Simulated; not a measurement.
# C₆H₆Al+: geometry at several levels

Aim: geometry at several levels, for C₆H₆Al+, with the cost of each level. Charge +1.

Computed with an electronic-structure code (the levels named in each step, unless a step's input says otherwise).

**1. The system as given**

Bond lengths: C2–C3 1.385 Å, C3–C4 1.399 Å, C4–C5 1.397 Å, C5–C6 1.399 Å, C2–C7 1.399 Å, C6–C7 1.399 Å, C2–H8 1.083 Å, C3–H9 1.083 Å, C4–H10 1.083 Å, C5–H11 1.078 Å, C6–H12 1.083 Å, C7–H13 1.083 Å. Angles (14 of 18 angles, heavy atoms first): C2–C3–C4 120.1°, C3–C2–C7 120.1°, C3–C4–C5 120.3°, C4–C5–C6 119.5°, C5–C6–C7 120.0°, C2–C7–C6 120.0°, C2–C3–H9 119.8°, C4–C3–H9 119.9°, C3–C2–H8 119.8°, C7–C2–H8 119.9°, C3–C4–H10 119.9°, C5–C4–H10 119.7°, C4–C5–H11 120.4°, C6–C5–H11 119.7°.

Structure file:

```xyz
13

Al    0.3506   -1.6974    0.1417
C    -0.6600    0.3719   -1.3153
C    -1.4748    0.2994   -0.1976
C    -0.9384    0.5145    1.0764
C     0.4249    0.7792    1.2313
C     1.2439    0.8640    0.1004
C     0.7014    0.6603   -1.1729
H    -1.0917    0.2772   -2.3035
H    -2.5402    0.1484   -0.3167
H    -1.5892    0.5297    1.9413
H     0.8274    1.0200    2.2022
H     2.2828    1.1494    0.2059
H     1.3214    0.7885   -2.0511
```

**2. A rough first relaxation, PBE-D4/def2-SVP**

This run stands in another session on the same molecule. It ended at:

```xyz
13

Al    0.3347   -1.6872    0.1336
C    -0.6674    0.4033   -1.3355
C    -1.4983    0.3283   -0.1955
C    -0.9538    0.5406    1.0906
C     0.4216    0.8271    1.2369
C     1.2526    0.9020    0.0970
C     0.7081    0.6899   -1.1889
H    -1.0922    0.2399   -2.3376
H    -2.5702    0.1064   -0.3099
H    -1.6017    0.4844    1.9786
H     0.8454    0.9934    2.2389
H     2.3239    1.1273    0.2108
H     1.3554    0.7497   -2.0770
```

**3. Relaxation, HF/STO-3G**

input.yaml reads:

```yaml
crystal:
  periodic: [false, false, false]
  atoms:
    - { symbol: Al, position_ang: [0.33469255, -1.6872067, 0.13358187] }
    - { symbol: C, position_ang: [-0.66737336, 0.40329336, -1.33547857] }
    - { symbol: C, position_ang: [-1.49828974, 0.32834769, -0.19547376] }
    - { symbol: C, position_ang: [-0.953797, 0.54061047, 1.09061205] }
    - { symbol: C, position_ang: [0.42160874, 0.82705681, 1.23688979] }
    - { symbol: C, position_ang: [1.25261687, 0.90202706, 0.09699752] }
    - { symbol: C, position_ang: [0.7081082, 0.68985131, -1.18886933] }
    - { symbol: H, position_ang: [-1.09221329, 0.2399141, -2.33758432] }
    - { symbol: H, position_ang: [-2.57024709, 0.10638301, -0.30988237] }
    - { symbol: H, position_ang: [-1.60166092, 0.48441741, 1.97860132] }
    - { symbol: H, position_ang: [0.84543636, 0.99342504, 2.23888538] }
    - { symbol: H, position_ang: [2.32391479, 1.12731468, 0.21081546] }
    - { symbol: H, position_ang: [1.3553539, 0.74968576, -2.07700505] }
total_charge: 1
basis:
  gaussian: { orbitals: STO-3G }
hamiltonian:
  xc: hf
relax:
  f_tol: 0.004
  max_steps: 150
```

Command:

```bash
$ dft run input.yaml --threads 4 --pin off --max-ram 10240MiB --backend cpu --events-out ev --progress --plain --runs-dir out
```

The program printed:

```text
Warning: RAYON_NUM_THREADS=4 ignored (pool sized by the plan → 4); use --threads N
The last accepted step is kept in <dir> (removed where the run ends without a failure and the disk answers)
Engine: dft, aarch64-unknown-linux-gnu
Functional definition: HF
  exchange = exact_x
  correlation = 0
672 factors; integrals over basis functions are off by at most 2.3e-5 eV
mean field evaluation 1: about -12700.6378 eV, gradient 1.7e1 eV
mean field evaluation 2: about -12700.8260 eV, gradient 1.7e1 eV
mean field evaluation 4: about -12701.9955 eV, gradient 5.5e-1 eV
mean field evaluation 8: about -12701.9958 eV, gradient 8.0e-6 eV
mean field -12701.99584436 eV, -466.7897375583 hartree, gradient 2.7e-5 eV, S^2 0.000000; 0 other end points of the search recorded, 0 dependent functions left out
the calculation of the forces begins
reference -12701.99584436 eV, -466.7897375583 hartree; 27, 27 occupied and 18, 18 virtual orbitals, 672 factors
relax step   1: F+E_penalty+E_count = -12701.99584436 eV  Δ(F+E_penalty+E_count) = +0.000e0 eV  max|allowed force component| = 7.222e-1 eV/Å  Δτ_max = 0.0000 Å  (27 SCF iters, accepted)
these checks for a lower state are left out or cut short: starts, cluster_reference, orbital_swaps, neighbouring_geometries, increment
672 factors; integrals over basis functions are off by at most 2.1e-5 eV
mean field evaluation 16: about -12702.0961 eV, gradient 1.9e-5 eV
mean field -12702.09613576 eV, -466.7934231991 hartree, gradient 1.9e-5 eV, S^2 0.000000; 0 other end points of the search recorded, 0 dependent functions left out
the calculation of the forces begins
reference -12702.09613576 eV, -466.7934231991 hartree; 27, 27 occupied and 18, 18 virtual orbitals, 672 factors
relax step   2: F+E_penalty+E_count = -12702.09613576 eV  Δ(F+E_penalty+E_count) = -1.003e-1 eV  max|allowed force component| = 6.011e-2 eV/Å  Δτ_max = 0.0358 Å  (23 SCF iters, accepted)
these checks for a lower state are left out or cut short: starts, cluster_reference, orbital_swaps, neighbouring_geometries, increment
672 factors; integrals over basis functions are off by at most 2.0e-5 eV
mean field -12702.09689159 eV, -466.7934509756 hartree, gradient 2.0e-5 eV, S^2 0.000000; 0 other end points of the search recorded, 0 dependent functions left out
the calculation of the forces begins
reference -12702.09689159 eV, -466.7934509756 hartree; 27, 27 occupied and 18, 18 virtual orbitals, 672 factors
relax step   3: F+E_penalty+E_count = -12702.09689159 eV  Δ(F+E_penalty+E_count) = -7.558e-4 eV  max|allowed force component| = 1.751e-2 eV/Å  Δτ_max = 0.0197 Å  (24 SCF iters, accepted)
these checks for a lower state are left out or cut short: starts, cluster_reference, orbital_swaps, neighbouring_geometries, increment
672 factors; integrals over basis functions are off by at most 2.0e-5 eV
mean field -12702.09703087 eV, -466.7934560938 hartree, gradient 2.2e-5 eV, S^2 0.000000; 0 other end points of the search recorded, 0 dependent functions left out
the calculation of the forces begins
reference -12702.09703087 eV, -466.7934560938 hartree; 27, 27 occupied and 18, 18 virtual orbitals, 672 factors
relax step   4: F+E_penalty+E_count = -12702.09703087 eV  Δ(F+E_penalty+E_count) = -1.393e-4 eV  max|allowed force component| = 5.647e-3 eV/Å  Δτ_max = 0.0041 Å  (24 SCF iters, accepted)
these checks for a lower state are left out or cut short: starts, cluster_reference, orbital_swaps, neighbouring_geometries, increment
672 factors; integrals over basis functions are off by at most 2.0e-5 eV
mean field evaluation 32: about -12701.9269 eV, gradient 2.2e-4 eV
mean field -12702.09702600 eV, -466.7934559150 hartree, gradient 1.9e-5 eV, S^2 0.000000; 0 other end points of the search recorded, 0 dependent functions left out
the calculation of the forces begins
reference -12702.09702600 eV, -466.7934559150 hartree; 27, 27 occupied and 18, 18 virtual orbitals, 672 factors
relax step   5: F+E_penalty+E_count = -12702.09702600 eV  Δ(F+E_penalty+E_count) = +4.864e-6 eV  max|allowed force component| = 3.121e-2 eV/Å  Δτ_max = 0.0040 Å  (24 SCF iters, rejected (line search))
these checks for a lower state are left out or cut short: starts, cluster_reference, orbital_swaps, neighbouring_geometries, increment
672 factors; integrals over basis functions are off by at most 2.0e-5 eV
mean field -12702.09705858 eV, -466.7934571121 hartree, gradient 1.7e-5 eV, S^2 0.000000; 0 other end points of the search recorded, 0 dependent functions left out
the calculation of the forces begins
reference -12702.09705858 eV, -466.7934571121 hartree; 27, 27 occupied and 18, 18 virtual orbitals, 672 factors
relax step   6: F+E_penalty+E_count = -12702.09705858 eV  Δ(F+E_penalty+E_count) = -2.771e-5 eV  max|allowed force component| = 8.232e-4 eV/Å  Δτ_max = 0.0020 Å  (24 SCF iters, accepted)
672 factors; integrals over basis functions are off by at most 2.0e-5 eV
mean field -12702.09705858 eV, -466.7934571121 hartree, gradient 1.6e-5 eV, S^2 0.000000; 1 other end points of the search recorded, 0 dependent functions left out
the calculation of the forces begins
reference -12702.09705858 eV, -466.7934571121 hartree; 27, 27 occupied and 18, 18 virtual orbitals, 672 factors
Total energy: -12702.09705858 eV, -466.7934571121 hartree
Atom 0 at     0.346901    -1.738162     0.139012 Å, force    -0.000128     0.000719    -0.000044 eV/Å
Atom 1 at    -0.660671     0.407853    -1.318674 Å, force    -0.000317     0.000530    -0.000823 eV/Å
Atom 2 at    -1.480758     0.334116    -0.193833 Å, force    -0.000621    -0.000060     0.000258 eV/Å
Atom 3 at    -0.943448     0.543013     1.075393 Å, force    -0.000406    -0.000008     0.000170 eV/Å
Atom 4 at     0.413951     0.825643     1.219752 Å, force     0.000276     0.000777     0.000723 eV/Å
Atom 5 at     1.234040     0.899393     0.094905 Å, force     0.000472     0.000434    -0.000042 eV/Å
Atom 6 at     0.696723     0.690538    -1.174318 Å, force     0.000344    -0.000194    -0.000334 eV/Å
Atom 7 at    -1.079909     0.252440    -2.306196 Å, force     0.000260    -0.000304     0.000330 eV/Å
Atom 8 at    -2.537697     0.121353    -0.306670 Å, force     0.000488    -0.000306     0.000103 eV/Å
Atom 9 at    -1.582552     0.492657     1.949537 Å, force     0.000252    -0.000150    -0.000317 eV/Å
Atom 10 at     0.830367     0.995172     2.206149 Å, force    -0.000064    -0.000736    -0.000390 eV/Å
Atom 11 at     2.288174     1.126195     0.206616 Å, force    -0.000342    -0.000365    -0.000017 eV/Å
Atom 12 at     1.333028     0.754910    -2.049584 Å, force    -0.000215    -0.000336     0.000383 eV/Å
Dipole moment:     0.228501    -1.144254     0.091580 e Å
```

Wall time 5 s (4 threads of Arm Neoverse N1, shared host); peak memory 0.1 GiB.

Relaxation path:

| step | E - E(step 1) (eV) | largest force component (eV/Å) |
| --- | --- | --- |
| 1 | 0.0000 | 0.7222 |
| 2 | -0.1003 | 0.0601 |
| 3 | -0.1010 | 0.0175 |
| 4 | -0.1012 | 0.0056 |
| 5 | -0.1012 | 0.0312 |
| 6 | -0.1012 | 0.0008 |

Step 1 is the start. Step 5 was tried and not accepted.

Before: Bond lengths: C2–C3 1.413 Å, C3–C4 1.413 Å, C4–C5 1.413 Å, C5–C6 1.413 Å, C2–C7 1.413 Å, C6–C7 1.412 Å, C2–H8 1.101 Å, C3–H9 1.101 Å, C4–H10 1.101 Å, C5–H11 1.101 Å, C6–H12 1.101 Å, C7–H13 1.101 Å. Angles (14 of 18 angles, heavy atoms first): C2–C3–C4 120.0°, C3–C2–C7 120.0°, C3–C4–C5 120.0°, C4–C5–C6 120.0°, C5–C6–C7 120.0°, C2–C7–C6 120.0°, C2–C3–H9 120.0°, C4–C3–H9 120.0°, C3–C2–H8 120.0°, C7–C2–H8 120.0°, C3–C4–H10 120.0°, C5–C4–H10 120.0°, C4–C5–H11 120.0°, C6–C5–H11 120.0°.

After: Bond lengths: C2–C3 1.394 Å, C3–C4 1.394 Å, C4–C5 1.394 Å, C5–C6 1.394 Å, C2–C7 1.394 Å, C6–C7 1.394 Å, C2–H8 1.084 Å, C3–H9 1.084 Å, C4–H10 1.084 Å, C5–H11 1.084 Å, C6–H12 1.084 Å, C7–H13 1.084 Å. Angles (14 of 18 angles, heavy atoms first): C2–C3–C4 120.0°, C3–C2–C7 120.0°, C3–C4–C5 120.0°, C4–C5–C6 120.0°, C5–C6–C7 120.0°, C2–C7–C6 120.0°, C2–C3–H9 120.0°, C4–C3–H9 120.0°, C3–C2–H8 120.0°, C7–C2–H8 120.0°, C3–C4–H10 120.0°, C5–C4–H10 120.0°, C4–C5–H11 120.0°, C6–C5–H11 120.0°.

**4. Relaxation, HF/6-31G***

input.yaml, as its differences from that of step 3:

```diff
@@ -18,3 +18,3 @@
 basis:
-  gaussian: { orbitals: STO-3G }
+  gaussian: { orbitals: "6-31G*" }
 hamiltonian:
```

Command:

```bash
$ dft run input.yaml --threads 4 --pin off --max-ram 10240MiB --backend cpu --events-out ev --progress --plain --runs-dir out
```

The program printed:

```text
Warning: RAYON_NUM_THREADS=4 ignored (pool sized by the plan → 4); use --threads N
[... 5 set-up lines as earlier in the session ...]
1360 factors; integrals over basis functions are off by at most 4.0e-4 eV
mean field evaluation 1: about -12849.7378 eV, gradient 4.0e1 eV
mean field evaluation 2: about -12849.8692 eV, gradient 3.9e1 eV
mean field evaluation 4: about -12854.5387 eV, gradient 3.6e0 eV
mean field evaluation 8: about -12854.5912 eV, gradient 8.5e-2 eV
mean field -12854.59123664 eV, -472.3975147915 hartree, gradient 3.0e-5 eV, S^2 0.000000; 0 other end points of the search recorded, 0 dependent functions left out
the calculation of the forces begins
reference -12854.59123664 eV, -472.3975147915 hartree; 27, 27 occupied and 94, 94 virtual orbitals, 1360 factors
relax step   1: F+E_penalty+E_count = -12854.59123664 eV  Δ(F+E_penalty+E_count) = +0.000e0 eV  max|allowed force component| = 9.641e-1 eV/Å  Δτ_max = 0.0000 Å  (36 SCF iters, accepted)
these checks for a lower state are left out or cut short: starts, cluster_reference, orbital_swaps, neighbouring_geometries, increment
1360 factors; integrals over basis functions are off by at most 3.7e-4 eV
mean field evaluation 16: about -12854.7337 eV, gradient 3.8e-4 eV
mean field -12854.73372360 eV, -472.4027510907 hartree, gradient 2.0e-5 eV, S^2 0.000000; 0 other end points of the search recorded, 0 dependent functions left out
the calculation of the forces begins
reference -12854.73372360 eV, -472.4027510907 hartree; 27, 27 occupied and 94, 94 virtual orbitals, 1360 factors
relax step   2: F+E_penalty+E_count = -12854.73372360 eV  Δ(F+E_penalty+E_count) = -1.425e-1 eV  max|allowed force component| = 1.916e-1 eV/Å  Δτ_max = 0.1259 Å  (32 SCF iters, accepted)
these checks for a lower state are left out or cut short: starts, cluster_reference, orbital_swaps, neighbouring_geometries, increment
1360 factors; integrals over basis functions are off by at most 3.7e-4 eV
mean field -12854.73769524 eV, -472.4028970458 hartree, gradient 2.6e-5 eV, S^2 0.000000; 0 other end points of the search recorded, 0 dependent functions left out
the calculation of the forces begins
reference -12854.73769524 eV, -472.4028970458 hartree; 27, 27 occupied and 94, 94 virtual orbitals, 1360 factors
relax step   3: F+E_penalty+E_count = -12854.73769524 eV  Δ(F+E_penalty+E_count) = -3.972e-3 eV  max|allowed force component| = 4.729e-2 eV/Å  Δτ_max = 0.0159 Å  (32 SCF iters, accepted)
these checks for a lower state are left out or cut short: starts, cluster_reference, orbital_swaps, neighbouring_geometries, increment
1360 factors; integrals over basis functions are off by at most 3.7e-4 eV
mean field evaluation 32: about -12854.7399 eV, gradient 2.5e-5 eV
mean field -12854.73992221 eV, -472.4029788854 hartree, gradient 2.7e-5 eV, S^2 0.000000; 0 other end points of the search recorded, 0 dependent functions left out
the calculation of the forces begins
reference -12854.73992221 eV, -472.4029788854 hartree; 27, 27 occupied and 94, 94 virtual orbitals, 1360 factors
relax step   4: F+E_penalty+E_count = -12854.73992221 eV  Δ(F+E_penalty+E_count) = -2.227e-3 eV  max|allowed force component| = 9.509e-3 eV/Å  Δτ_max = 0.0103 Å  (32 SCF iters, accepted)
these checks for a lower state are left out or cut short: starts, cluster_reference, orbital_swaps, neighbouring_geometries, increment
1360 factors; integrals over basis functions are off by at most 3.7e-4 eV
mean field -12854.73994393 eV, -472.4029796838 hartree, gradient 1.1e-5 eV, S^2 0.000000; 0 other end points of the search recorded, 0 dependent functions left out
the calculation of the forces begins
reference -12854.73994393 eV, -472.4029796838 hartree; 27, 27 occupied and 94, 94 virtual orbitals, 1360 factors
relax step   5: F+E_penalty+E_count = -12854.73994393 eV  Δ(F+E_penalty+E_count) = -2.173e-5 eV  max|allowed force component| = 1.258e-3 eV/Å  Δτ_max = 0.0008 Å  (27 SCF iters, accepted)
1360 factors; integrals over basis functions are off by at most 3.7e-4 eV
mean field -12854.73994393 eV, -472.4029796838 hartree, gradient 1.1e-5 eV, S^2 0.000000; 1 other end points of the search recorded, 0 dependent functions left out
the calculation of the forces begins
reference -12854.73994393 eV, -472.4029796838 hartree; 27, 27 occupied and 94, 94 virtual orbitals, 1360 factors
Total energy: -12854.73994393 eV, -472.4029796838 hartree
Atom 0 at     0.357249    -1.789932     0.143143 Å, force     0.000122    -0.000556     0.000052 eV/Å
Atom 1 at    -0.661478     0.410187    -1.319618 Å, force    -0.000299    -0.000502    -0.000786 eV/Å
Atom 2 at    -1.482036     0.336384    -0.194109 Å, force    -0.001258    -0.000065    -0.000236 eV/Å
Atom 3 at    -0.944413     0.545373     1.075855 Å, force    -0.000195     0.000594     0.000677 eV/Å
Atom 4 at     0.413777     0.828211     1.220300 Å, force     0.000583    -0.000336     0.001128 eV/Å
Atom 5 at     1.234351     0.901973     0.094799 Å, force     0.000595     0.000391     0.000056 eV/Å
Atom 6 at     0.696720     0.692962    -1.175164 Å, force     0.000581     0.000634    -0.000759 eV/Å
Atom 7 at    -1.077716     0.259968    -2.298549 Å, force     0.000312     0.000351     0.000440 eV/Å
Atom 8 at    -2.530235     0.129416    -0.306250 Å, force     0.000663     0.000009     0.000168 eV/Å
Atom 9 at    -1.578525     0.499372     1.941828 Å, force     0.000190    -0.000105    -0.000483 eV/Å
Atom 10 at     0.825685     0.999957     2.197527 Å, force    -0.000283     0.000034    -0.000733 eV/Å
Atom 11 at     2.278230     1.130579     0.205175 Å, force    -0.000551    -0.000099     0.000044 eV/Å
Atom 12 at     1.326541     0.760670    -2.042846 Å, force    -0.000460    -0.000350     0.000431 eV/Å
Dipole moment:     0.107553    -0.538572     0.043101 e Å
```

Run time: 13 s. Hardware: 4 threads of Arm Neoverse N1, shared host; peak memory 0.29 GiB.

Step by step:

```
step  energy from step 1 (eV)  largest force component (eV/Å)
   1                   0.0000                          0.9641
   2                  -0.1425                          0.1916
   3                  -0.1465                          0.0473
   4                  -0.1487                          0.0095
   5                  -0.1487                          0.0013
```

Step 1 is the start.

Before: Bond lengths: C2–C3 1.413 Å, C3–C4 1.413 Å, C4–C5 1.413 Å, C5–C6 1.413 Å, C2–C7 1.413 Å, C6–C7 1.412 Å, C2–H8 1.101 Å, C3–H9 1.101 Å, C4–H10 1.101 Å, C5–H11 1.101 Å, C6–H12 1.101 Å, C7–H13 1.101 Å. Angles (14 of 18 angles, heavy atoms first): C2–C3–C4 120.0°, C3–C2–C7 120.0°, C3–C4–C5 120.0°, C4–C5–C6 120.0°, C5–C6–C7 120.0°, C2–C7–C6 120.0°, C2–C3–H9 120.0°, C4–C3–H9 120.0°, C3–C2–H8 120.0°, C7–C2–H8 120.0°, C3–C4–H10 120.0°, C5–C4–H10 120.0°, C4–C5–H11 120.0°, C6–C5–H11 120.0°.

After: Bond lengths: C2–C3 1.395 Å, C3–C4 1.395 Å, C4–C5 1.395 Å, C5–C6 1.395 Å, C2–C7 1.395 Å, C6–C7 1.395 Å, C2–H8 1.074 Å, C3–H9 1.074 Å, C4–H10 1.074 Å, C5–H11 1.074 Å, C6–H12 1.074 Å, C7–H13 1.074 Å. Angles (14 of 18 angles, heavy atoms first): C2–C3–C4 120.0°, C3–C2–C7 120.0°, C3–C4–C5 120.0°, C4–C5–C6 120.0°, C5–C6–C7 120.0°, C2–C7–C6 120.0°, C2–C3–H9 120.0°, C4–C3–H9 120.0°, C3–C2–H8 120.0°, C7–C2–H8 120.0°, C3–C4–H10 120.0°, C5–C4–H10 120.0°, C4–C5–H11 120.0°, C6–C5–H11 120.0°.

[end of part 1 of 2]
